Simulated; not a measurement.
# CH₆AsNO, SMILES OCN[AsH2]: an atomisation energy

With the program through its Python package.

The cells in order, each with its output:

```python
from collections import Counter

import dft
```

```python
def energy(molecule, charge=0, unpaired=0):
    calc = molecule.calculation().basis(gaussian="def2-SVPD").functional("cam_b3lyp")
    if charge:
        calc = calc.charge(charge)
    if unpaired:
        calc = calc.spin("collinear", total=unpaired)
    return calc.run(threads=1).report["free_energy_ev"]
```

```python
system = (
    dft.Crystal.molecule()
    .atom("O", [-0.8332, 1.6437, -0.6967])
    .atom("C", [-0.1061, 0.7201, -0.0597])
    .atom("N", [-0.4942, -0.6084, -0.5576])
    .atom("As", [0.6328, -1.9378, 0.3654])
    .atom("H", [-1.8077, 1.5627, -0.3942])
    .atom("H", [0.9673, 0.9508, -0.2732])
    .atom("H", [-0.2372, 0.7944, 1.0441])
    .atom("H", [-0.1577, -0.6498, -1.5605])
    .atom("H", [0.2143, -1.3761, 1.8315])
    .atom("H", [1.9047, -1.1507, 0.3038])
)
```

```python
# Hund ground states
unpaired = {"O": 2, "C": 2, "N": 3, "As": 3, "H": 1}
counts = Counter(site.symbol for site in system.cartesian_sites)
atom_energy = {s: energy(dft.Crystal.molecule().atom(s, (0, 0, 0)), 0, unpaired[s]) for s in counts}
whole = energy(system, 0, 0)
for s, e in atom_energy.items():
    print(f"{s:2s} x{counts[s]}  {e:14.5f} eV")
print(f"CH6AsNO: {whole:.5f} eV")
split = sum(counts[s] * e for s, e in atom_energy.items()) - whole
print(f"atomisation energy (no zero-point term): {96.485332 * split:.1f} kJ/mol, {split / sum(counts.values()):.3f} eV an atom")
```

    O  x1     -2040.47849 eV
    C  x1     -1028.38616 eV
    N  x1     -1483.49618 eV
    As x1    -60835.26538 eV
    H  x6       -13.54842 eV
    CH6AsNO: -65502.92674 eV
    atomisation energy (no zero-point term): 3281.5 kJ/mol, 3.401 eV an atom

3281.5 kJ/mol from the electronic energies, without the zero-point term.

Reading the output:
- The settings weren't tested for convergence.
- The geometry is a force-field or estimated start, not a minimum of this method, and the basis set is short of its limit. All parts are taken at fixed geometry, without zero-point energy.
- Hardware and time: 9.3 s on 1 thread of Arm Neoverse V1 (shared host), peak memory 0.42 GiB.

(Lines on the test bed's own set-up are left out of the output.)
